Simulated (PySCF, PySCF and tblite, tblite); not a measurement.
# C₇H₈FN: conformers and averaged spectra, part 2 of 3

PySCF and tblite. Atoms count from 0. The steps go on from the part before.

### 9 Shieldings, conformer 2: PBE0/pcSseg-1 in chloroform

The job: settings as JSON, then the geometry in Å.

```
{"job": {"xc": "PBE0", "basis": "pcSseg-1", "solvent": "chloroform", "kind": "nmr", "pop": false}, "charge": 0, "multiplicity": 1}
N     -2.589649    -0.516756    -0.088387
C     -1.754958     0.641932     0.144327
C     -0.415912     0.519953    -0.538298
C      0.085911    -0.704895    -0.984556
C      1.333432    -0.792888    -1.601252
C      2.105580     0.353209    -1.780319
C      1.628569     1.587751    -1.342549
C      0.383852     1.647716    -0.732833
F     -0.069813     2.834778    -0.311060
H     -3.414055    -0.486397     0.504873
H     -2.920333    -0.528258    -1.051771
H     -2.207020     1.609854    -0.151942
H     -1.579395     0.725326     1.232042
H     -0.536889    -1.588715    -0.831315
H      1.704076    -1.762015    -1.942517
H      3.083741     0.292116    -2.262625
H      2.203225     2.507717    -1.464443
```

What it wrote:

```text
coarse grid: 14712 points
cycle   1  E = -425.5091846574  dE =  1.432e+00  |g| = 5.413e-01  |ddm| = 4.014e+00
cycle   2  E = -425.4792232484  dE =  2.996e-02  |g| = 6.854e-01  |ddm| = 1.116e+00
cycle   3  E = -425.5687528035  dE = -8.953e-02  |g| = 8.357e-02  |ddm| = 6.255e-01
cycle   4  E = -425.5702299457  dE = -1.477e-03  |g| = 3.634e-02  |ddm| = 1.117e-01
cycle   5  E = -425.5705613646  dE = -3.314e-04  |g| = 9.334e-03  |ddm| = 4.133e-02
cycle   6  E = -425.5705806324  dE = -1.927e-05  |g| = 2.833e-03  |ddm| = 1.038e-02
cycle   7  E = -425.5705825650  dE = -1.933e-06  |g| = 4.295e-04  |ddm| = 2.790e-03
final grid: 144032 points
cycle   8  E = -425.6265042910  dE = -3.850e-05  |g| = 8.177e-03  |ddm| = 4.888e-02
cycle   9  E = -425.6264995669  dE =  4.724e-06  |g| = 9.899e-03  |ddm| = 1.803e-02
cycle  10  E = -425.6265204610  dE = -2.089e-05  |g| = 1.259e-03  |ddm| = 9.730e-03
cycle  11  E = -425.6265207213  dE = -2.603e-07  |g| = 1.714e-04  |ddm| = 1.365e-03
cycle  12  E = -425.6265207254  dE = -4.133e-09  |g| = 5.692e-05  |ddm| = 1.977e-04
cycle  13  E = -425.6265207260  dE = -5.728e-10  |g| = 2.401e-05  |ddm| = 7.265e-05
converged SCF energy = -425.6265207260

GIAO shielding tensors (ppm)
atom      isotropic    diamagn.    paramagn.     s11        s22        s33       span
  0 N      238.582     312.752     -74.170    201.447    244.986    269.313     67.865
  1 C      143.673     240.321     -96.648    130.185    137.447    163.386     33.202
  2 C       48.342     263.580    -215.238    -24.648      9.897    159.777    184.425
  3 C       51.331     250.595    -199.264    -55.274     28.231    181.037    236.311
  4 C       55.253     253.887    -198.634    -53.225     41.749    177.234    230.458
  5 C       51.398     254.968    -203.571    -54.239     35.199    173.232    227.472
  6 C       64.900     257.095    -192.195    -21.107     49.719    166.088    187.195
  7 C       17.283     247.658    -230.375    -68.028     36.804     83.072    151.100
  8 F      302.115     477.717    -175.603    227.011    280.314    399.019    172.008
  9 H       30.011      27.823       2.188     22.294     26.752     40.986     18.692
 10 H       30.922      29.417       1.505     24.371     28.458     39.935     15.564
 11 H       26.901      28.914      -2.014     19.476     28.239     32.989     13.513
 12 H       27.467      29.138      -1.671     22.325     27.725     32.351     10.026
 13 H       22.887      32.409      -9.521     17.958     21.800     28.903     10.945
 14 H       23.783      30.266      -6.483     20.193     24.726     26.431      6.238
 15 H       23.760      28.906      -5.146     20.215     24.951     26.114      5.899
 16 H       24.000      28.823      -4.822     20.322     24.588     27.091      6.770
```

Wall time 25 s (1 thread of Arm Neoverse V1, shared host); peak memory 1.2 GiB.

Key values: HOMO -6.84 eV, LUMO -0.33 eV; dipole 1.26 D.

### 10 Single-point energy, conformer 2: PBE0/def2-SVPD in chloroform

Changed since step 9:

```diff
@@ -1,2 +1,2 @@
-{"job": {"xc": "PBE0", "basis": "pcSseg-1", "solvent": "chloroform", "kind": "nmr", "pop": false}, "charge": 0, "multiplicity": 1}
+{"job": {"xc": "PBE0", "basis": "def2-SVPD", "solvent": "chloroform", "kind": "sp"}, "charge": 0, "multiplicity": 1}
 N     -2.589649    -0.516756    -0.088387
```

What it wrote:

```text
coarse grid: 14712 points
cycle   1  E = -425.2777186236  dE =  1.347e+00  |g| = 5.105e-01  |ddm| = 1.287e+01
cycle   2  E = -425.2470332683  dE =  3.069e-02  |g| = 6.514e-01  |ddm| = 3.655e+00
cycle   3  E = -425.3339558920  dE = -8.692e-02  |g| = 7.831e-02  |ddm| = 1.763e+00
cycle   4  E = -425.3352774205  dE = -1.322e-03  |g| = 3.486e-02  |ddm| = 3.415e-01
cycle   5  E = -425.3355950316  dE = -3.176e-04  |g| = 8.688e-03  |ddm| = 1.345e-01
cycle   6  E = -425.3356119599  dE = -1.693e-05  |g| = 2.895e-03  |ddm| = 4.001e-02
cycle   7  E = -425.3356140898  dE = -2.130e-06  |g| = 3.782e-04  |ddm| = 1.311e-02
final grid: 144032 points
cycle   8  E = -425.3910256347  dE = -3.859e-05  |g| = 7.817e-03  |ddm| = 2.379e-01
cycle   9  E = -425.3910198116  dE =  5.823e-06  |g| = 9.724e-03  |ddm| = 5.136e-02
cycle  10  E = -425.3910409151  dE = -2.110e-05  |g| = 1.176e-03  |ddm| = 2.595e-02
cycle  11  E = -425.3910411748  dE = -2.597e-07  |g| = 1.729e-04  |ddm| = 3.381e-03
cycle  12  E = -425.3910411800  dE = -5.189e-09  |g| = 5.215e-05  |ddm| = 8.116e-04
cycle  13  E = -425.3910411805  dE = -4.677e-10  |g| = 2.670e-05  |ddm| = 2.312e-04
converged SCF energy = -425.3910411805
```

It took 18 s on 1 thread of Arm Neoverse V1, shared host; peak memory 0.98 GiB.

This run: HOMO -6.88 eV, LUMO -0.37 eV; dipole 1.20 D.

### 11 Shieldings, conformer 3: PBE0/pcSseg-1 in chloroform

The job: settings as JSON, then the geometry in Å.

```
{"job": {"xc": "PBE0", "basis": "pcSseg-1", "solvent": "chloroform", "kind": "nmr", "pop": false}, "charge": 0, "multiplicity": 1}
N     -2.550730    -0.205491    -0.509194
C     -1.749441     0.249034     0.611704
C     -0.284510     0.105271     0.303645
C      0.507602     1.195170    -0.064701
C      1.852518     1.040531    -0.400756
C      2.427805    -0.227780    -0.373607
C      1.661966    -1.334327    -0.008872
C      0.324978    -1.152504     0.317611
F     -0.395594    -2.212912     0.679996
H     -2.401121     0.397678    -1.315605
H     -3.541690    -0.159172    -0.282555
H     -1.930737     1.299878     0.920950
H     -1.993592    -0.380885     1.481903
H      0.052199     2.189719    -0.081756
H      2.449444     1.910026    -0.683933
H      3.480277    -0.361821    -0.633967
H      2.083630    -2.340386     0.029228
```

What it wrote:

```text
coarse grid: 14712 points
cycle   1  E = -425.5070499968  dE =  1.432e+00  |g| = 5.400e-01  |ddm| = 3.997e+00
cycle   2  E = -425.4818214486  dE =  2.523e-02  |g| = 6.711e-01  |ddm| = 1.101e+00
cycle   3  E = -425.5665180623  dE = -8.470e-02  |g| = 7.954e-02  |ddm| = 6.079e-01
cycle   4  E = -425.5677698971  dE = -1.252e-03  |g| = 3.706e-02  |ddm| = 1.078e-01
cycle   5  E = -425.5681089070  dE = -3.390e-04  |g| = 9.607e-03  |ddm| = 4.092e-02
cycle   6  E = -425.5681293081  dE = -2.040e-05  |g| = 2.821e-03  |ddm| = 1.068e-02
cycle   7  E = -425.5681312159  dE = -1.908e-06  |g| = 5.059e-04  |ddm| = 2.778e-03
final grid: 144032 points
cycle   8  E = -425.6249348452  dE = -4.173e-05  |g| = 8.358e-03  |ddm| = 4.521e-02
cycle   9  E = -425.6249298029  dE =  5.042e-06  |g| = 1.015e-02  |ddm| = 1.756e-02
cycle  10  E = -425.6249516799  dE = -2.188e-05  |g| = 1.248e-03  |ddm| = 9.810e-03
cycle  11  E = -425.6249519334  dE = -2.535e-07  |g| = 1.841e-04  |ddm| = 1.322e-03
cycle  12  E = -425.6249519381  dE = -4.752e-09  |g| = 6.207e-05  |ddm| = 2.006e-04
cycle  13  E = -425.6249519388  dE = -7.101e-10  |g| = 2.496e-05  |ddm| = 8.196e-05
converged SCF energy = -425.6249519388

GIAO shielding tensors (ppm)
atom      isotropic    diamagn.    paramagn.     s11        s22        s33       span
  0 N      226.236     313.546     -87.309    187.012    227.178    264.518     77.506
  1 C      139.557     241.206    -101.649    120.464    140.745    157.462     36.998
  2 C       48.391     263.274    -214.884    -24.358      4.546    164.984    189.342
  3 C       47.505     251.463    -203.958    -55.557     39.394    158.679    214.236
  4 C       55.555     253.979    -198.424    -52.033     42.320    176.378    228.410
  5 C       49.242     254.731    -205.489    -57.856     32.473    173.109    230.965
  6 C       63.521     256.675    -193.154    -23.392     47.931    166.024    189.416
  7 C       14.836     247.393    -232.557    -73.537     32.924     85.121    158.658
  8 F      296.043     476.959    -180.916    220.460    274.972    392.697    172.237
  9 H       31.015      30.812       0.203     24.002     30.004     39.037     15.035
 10 H       30.304      27.948       2.356     23.293     25.827     41.792     18.499
 11 H       27.539      29.887      -2.348     22.423     26.791     33.404     10.981
 12 H       27.166      28.935      -1.769     24.009     26.534     30.956      6.947
 13 H       23.778      32.364      -8.586     20.153     23.380     27.801      7.648
 14 H       23.894      29.893      -5.999     20.463     24.846     26.375      5.912
 15 H       23.668      29.019      -5.351     20.207     24.726     26.070      5.862
 16 H       23.903      29.434      -5.531     20.229     24.334     27.147      6.918
```

Run time: 26 s. Hardware: 1 thread of Arm Neoverse V1, shared host; peak memory 1.2 GiB.

Key values: HOMO -6.90 eV, LUMO -0.43 eV; dipole 2.66 D.

### 12 Single-point energy, conformer 3: PBE0/def2-SVPD in chloroform

Changed since step 11:

```diff
@@ -1,2 +1,2 @@
-{"job": {"xc": "PBE0", "basis": "pcSseg-1", "solvent": "chloroform", "kind": "nmr", "pop": false}, "charge": 0, "multiplicity": 1}
+{"job": {"xc": "PBE0", "basis": "def2-SVPD", "solvent": "chloroform", "kind": "sp"}, "charge": 0, "multiplicity": 1}
 N     -2.550730    -0.205491    -0.509194
```

What it wrote:

```text
coarse grid: 14712 points
cycle   1  E = -425.2759964672  dE =  1.346e+00  |g| = 5.079e-01  |ddm| = 1.174e+01
cycle   2  E = -425.2493697830  dE =  2.663e-02  |g| = 6.379e-01  |ddm| = 3.631e+00
cycle   3  E = -425.3320156097  dE = -8.265e-02  |g| = 7.337e-02  |ddm| = 1.646e+00
cycle   4  E = -425.3331017175  dE = -1.086e-03  |g| = 3.462e-02  |ddm| = 2.984e-01
cycle   5  E = -425.3334106690  dE = -3.090e-04  |g| = 9.132e-03  |ddm| = 1.280e-01
cycle   6  E = -425.3334295420  dE = -1.887e-05  |g| = 2.919e-03  |ddm| = 3.378e-02
cycle   7  E = -425.3334316889  dE = -2.147e-06  |g| = 4.337e-04  |ddm| = 1.147e-02
final grid: 144032 points
cycle   8  E = -425.3897670080  dE = -4.147e-05  |g| = 8.088e-03  |ddm| = 2.618e-01
cycle   9  E = -425.3897603308  dE =  6.677e-06  |g| = 1.017e-02  |ddm| = 5.653e-02
cycle  10  E = -425.3897832114  dE = -2.288e-05  |g| = 1.171e-03  |ddm| = 2.662e-02
cycle  11  E = -425.3897834689  dE = -2.575e-07  |g| = 1.740e-04  |ddm| = 2.764e-03
cycle  12  E = -425.3897834741  dE = -5.231e-09  |g| = 5.301e-05  |ddm| = 8.309e-04
cycle  13  E = -425.3897834746  dE = -4.725e-10  |g| = 2.791e-05  |ddm| = 2.206e-04
converged SCF energy = -425.3897834746
```

Wall time 18 s (1 thread of Arm Neoverse V1, shared host); peak memory 0.98 GiB.

Key values: HOMO -6.99 eV, LUMO -0.47 eV; dipole 2.70 D.

### 13 Couplings, conformer 1: B3LYP/pcJ-1+pcSseg-1

The job: settings as JSON, then the geometry in Å.

```
{"job": {"xc": "B3LYP", "basis": {"default": "pcSseg-1", "H": "pcJ-1", "F": "pcJ-1"}, "nuclei": ["H", "F", "P", "Si", "B"], "kind": "j"}, "charge": 0, "multiplicity": 1}
N      2.651835    -0.281269     0.674837
C      1.817100    -0.443003    -0.499597
C      0.344307    -0.165045    -0.303944
C     -0.635023    -1.157048    -0.399106
C     -1.983696    -0.874924    -0.179655
C     -2.377245     0.421514     0.144420
C     -1.423313     1.433987     0.247638
C     -0.091337     1.121138     0.023861
F      0.826613     2.093539     0.124280
H      2.620704     0.686898     0.988043
H      2.284818    -0.841373     1.442281
H      2.207803     0.219285    -1.289582
H      1.929113    -1.470664    -0.881061
H     -0.325279    -2.174447    -0.655107
H     -2.727829    -1.669974    -0.261927
H     -3.430742     0.651877     0.318226
H     -1.694828     2.461541     0.496483
```

What it wrote:

```text
coarse grid: 14712 points
cycle   1  E = -425.9793918544  dE =  1.337e+00  |g| = 6.145e-01  |ddm| = 3.814e+00
cycle   2  E = -425.9229672846  dE =  5.642e-02  |g| = 8.309e-01  |ddm| = 1.322e+00
cycle   3  E = -426.0546782880  dE = -1.317e-01  |g| = 1.176e-01  |ddm| = 7.683e-01
cycle   4  E = -426.0576826657  dE = -3.004e-03  |g| = 5.308e-02  |ddm| = 1.669e-01
cycle   5  E = -426.0584012192  dE = -7.186e-04  |g| = 1.517e-02  |ddm| = 6.239e-02
cycle   6  E = -426.0584535391  dE = -5.232e-05  |g| = 4.373e-03  |ddm| = 1.735e-02
cycle   7  E = -426.0584580604  dE = -4.521e-06  |g| = 9.885e-04  |ddm| = 4.882e-03
final grid: 144032 points
cycle   8  E = -426.1300835578  dE = -7.368e-05  |g| = 8.002e-03  |ddm| = 3.647e-02
cycle   9  E = -426.1300710052  dE =  1.255e-05  |g| = 1.165e-02  |ddm| = 1.746e-02
cycle  10  E = -426.1300967860  dE = -2.578e-05  |g| = 1.219e-03  |ddm| = 1.131e-02
cycle  11  E = -426.1300970505  dE = -2.645e-07  |g| = 2.616e-04  |ddm| = 1.407e-03
cycle  12  E = -426.1300970597  dE = -9.192e-09  |g| = 1.617e-04  |ddm| = 3.780e-04
cycle  13  E = -426.1300970667  dE = -7.040e-09  |g| = 3.113e-05  |ddm| = 1.708e-04
cycle  14  E = -426.1300970669  dE = -2.224e-10  |g| = 1.028e-05  |ddm| = 3.282e-05
converged SCF energy = -426.1300970669

Indirect spin-spin couplings (Hz)
  i      j    bonds     total        FC       PSO       DSO        SD
  8 F    9 H    5     -1.424    -0.854    -2.866     2.170     0.126
  8 F   10 H    5     -0.378    -0.237     0.420    -0.556    -0.004
  8 F   11 H    4      1.953     2.127    -0.876     0.866    -0.164
  8 F   12 H    4     -0.295     0.432     0.841    -1.387    -0.181
  8 F   13 H    4      7.076     7.467     1.181    -1.432    -0.141
  8 F   14 H    5     -0.663     0.205     0.697    -1.382    -0.183
  8 F   15 H    4      4.895     5.111     1.228    -1.319    -0.125
  8 F   16 H    3     10.943    14.493    -2.755     0.078    -0.873
  9 H   10 H    2    -10.414   -10.794     4.210    -3.830         -
  9 H   11 H    3      4.298     4.351     0.212    -0.265         -
  9 H   12 H    3     17.839    18.283     3.003    -3.447         -
  9 H   13 H    5     -0.182     0.034     1.020    -1.236         -
  9 H   14 H    6     -0.226    -0.039     0.799    -0.986         -
 10 H   11 H    3     17.760    18.206     3.065    -3.511         -
 10 H   12 H    3      2.367     2.511     0.633    -0.776         -
 10 H   13 H    5      0.162     0.146    -0.277     0.292         -
 10 H   16 H    6     -0.156    -0.011     0.623    -0.768         -
 11 H   12 H    2    -16.739   -16.684     1.617    -1.672         -
 11 H   13 H    4     -0.874    -0.728     0.781    -0.927         -
 11 H   14 H    5      0.353     0.543     0.937    -1.127         -
 11 H   15 H    6     -0.883    -0.691     0.898    -1.090         -
 12 H   15 H    6     -0.233    -0.036     0.897    -1.094         -
 12 H   16 H    5      0.422     0.643     1.164    -1.385         -
 13 H   14 H    3      8.217     8.428     0.079    -0.290         -
 13 H   15 H    4      1.268     1.576     1.460    -1.769         -
 14 H   15 H    3      8.303     8.541     0.182    -0.420         -
 14 H   16 H    4      0.638     0.955     1.470    -1.787         -
 15 H   16 H    3      9.092     9.309     0.158    -0.375         -
```

It took 51 s on 1 thread of Arm Neoverse V1, shared host; peak memory 1.1 GiB.

This run: HOMO -6.54 eV, LUMO -0.69 eV; dipole 2.11 D.

### 14 Couplings, conformer 2: B3LYP/pcJ-1+pcSseg-1

The job: settings as JSON, then the geometry in Å.

```
{"job": {"xc": "B3LYP", "basis": {"default": "pcSseg-1", "H": "pcJ-1", "F": "pcJ-1"}, "nuclei": ["H", "F", "P", "Si", "B"], "kind": "j"}, "charge": 0, "multiplicity": 1}
N     -2.589649    -0.516756    -0.088387
C     -1.754958     0.641932     0.144327
C     -0.415912     0.519953    -0.538298
C      0.085911    -0.704895    -0.984556
C      1.333432    -0.792888    -1.601252
C      2.105580     0.353209    -1.780319
C      1.628569     1.587751    -1.342549
C      0.383852     1.647716    -0.732833
F     -0.069813     2.834778    -0.311060
H     -3.414055    -0.486397     0.504873
H     -2.920333    -0.528258    -1.051771
H     -2.207020     1.609854    -0.151942
H     -1.579395     0.725326     1.232042
H     -0.536889    -1.588715    -0.831315
H      1.704076    -1.762015    -1.942517
H      3.083741     0.292116    -2.262625
H      2.203225     2.507717    -1.464443
```

What it wrote:

```text
coarse grid: 14712 points
cycle   1  E = -425.9788233573  dE =  1.349e+00  |g| = 6.175e-01  |ddm| = 3.850e+00
cycle   2  E = -425.9162103765  dE =  6.261e-02  |g| = 8.462e-01  |ddm| = 1.416e+00
cycle   3  E = -426.0548127661  dE = -1.386e-01  |g| = 1.195e-01  |ddm| = 8.514e-01
cycle   4  E = -426.0579828631  dE = -3.170e-03  |g| = 5.399e-02  |ddm| = 1.784e-01
cycle   5  E = -426.0587392159  dE = -7.564e-04  |g| = 1.443e-02  |ddm| = 6.362e-02
cycle   6  E = -426.0587861891  dE = -4.697e-05  |g| = 4.036e-03  |ddm| = 1.665e-02
cycle   7  E = -426.0587900163  dE = -3.827e-06  |g| = 7.805e-04  |ddm| = 4.417e-03
final grid: 144032 points
cycle   8  E = -426.1294124959  dE = -7.134e-05  |g| = 7.572e-03  |ddm| = 3.613e-02
cycle   9  E = -426.1294014746  dE =  1.102e-05  |g| = 1.088e-02  |ddm| = 1.707e-02
cycle  10  E = -426.1294246988  dE = -2.322e-05  |g| = 1.195e-03  |ddm| = 1.101e-02
cycle  11  E = -426.1294249433  dE = -2.445e-07  |g| = 2.324e-04  |ddm| = 1.479e-03
cycle  12  E = -426.1294249508  dE = -7.512e-09  |g| = 1.204e-04  |ddm| = 3.200e-04
cycle  13  E = -426.1294249544  dE = -3.609e-09  |g| = 3.530e-05  |ddm| = 1.395e-04
cycle  14  E = -426.1294249547  dE = -3.178e-10  |g| = 9.516e-06  |ddm| = 3.716e-05
converged SCF energy = -426.1294249547

Indirect spin-spin couplings (Hz)
  i      j    bonds     total        FC       PSO       DSO        SD
  8 F    9 H    5     -0.501    -0.218     0.587    -0.843    -0.027
  8 F   10 H    5     -0.536    -0.141     0.354    -0.650    -0.100
  8 F   11 H    4      3.100     3.482    -1.628     1.421    -0.174
  8 F   12 H    4      1.222     1.674    -0.533     0.255    -0.175
  8 F   13 H    4      6.881     7.167     1.297    -1.423    -0.160
  8 F   14 H    5     -0.782     0.109     0.687    -1.394    -0.184
  8 F   15 H    4      4.776     5.016     1.223    -1.339    -0.125
  8 F   16 H    3     10.726    14.361    -2.804     0.041    -0.872
  9 H   10 H    2    -10.430   -10.781     4.603    -4.253         -
  9 H   11 H    3      0.613     0.856     0.742    -0.985         -
  9 H   12 H    3      4.921     4.984     0.192    -0.256         -
  9 H   13 H    5     -0.234    -0.097     1.116    -1.252         -
  9 H   14 H    6     -0.151     0.007     0.881    -1.039         -
  9 H   15 H    7     -0.165     0.011     0.876    -1.051         -
 10 H   11 H    3      4.964     5.129     0.287    -0.451         -
 10 H   12 H    3     17.166    17.615     3.072    -3.521         -
 10 H   13 H    5      0.311     0.141    -0.845     1.015         -
 10 H   16 H    6     -0.195    -0.038     0.729    -0.887         -
 11 H   12 H    2    -18.775   -18.823     1.503    -1.455         -
 11 H   13 H    4     -1.310    -1.083     1.224    -1.451         -
 11 H   14 H    5      0.553     0.767     1.035    -1.249         -
 11 H   15 H    6     -0.914    -0.716     0.923    -1.121         -
 12 H   13 H    4     -1.870    -1.748     0.415    -0.537         -
 12 H   14 H    5      0.478     0.661     0.857    -1.039         -
 12 H   15 H    6     -1.582    -1.391     0.862    -1.053         -
 12 H   16 H    5      0.376     0.542     0.871    -1.037         -
 13 H   14 H    3      8.629     8.812     0.090    -0.273         -
 13 H   15 H    4      1.409     1.707     1.439    -1.737         -
 14 H   15 H    3      8.176     8.413     0.179    -0.415         -
 14 H   16 H    4      0.669     0.987     1.470    -1.787         -
 15 H   16 H    3      9.082     9.303     0.160    -0.381         -
```

It took 52 s on 1 thread of Arm Neoverse V1, shared host; peak memory 1.1 GiB.

This run: HOMO -6.60 eV, LUMO -0.45 eV; dipole 1.13 D.

(Continued in part 3 of 3.)
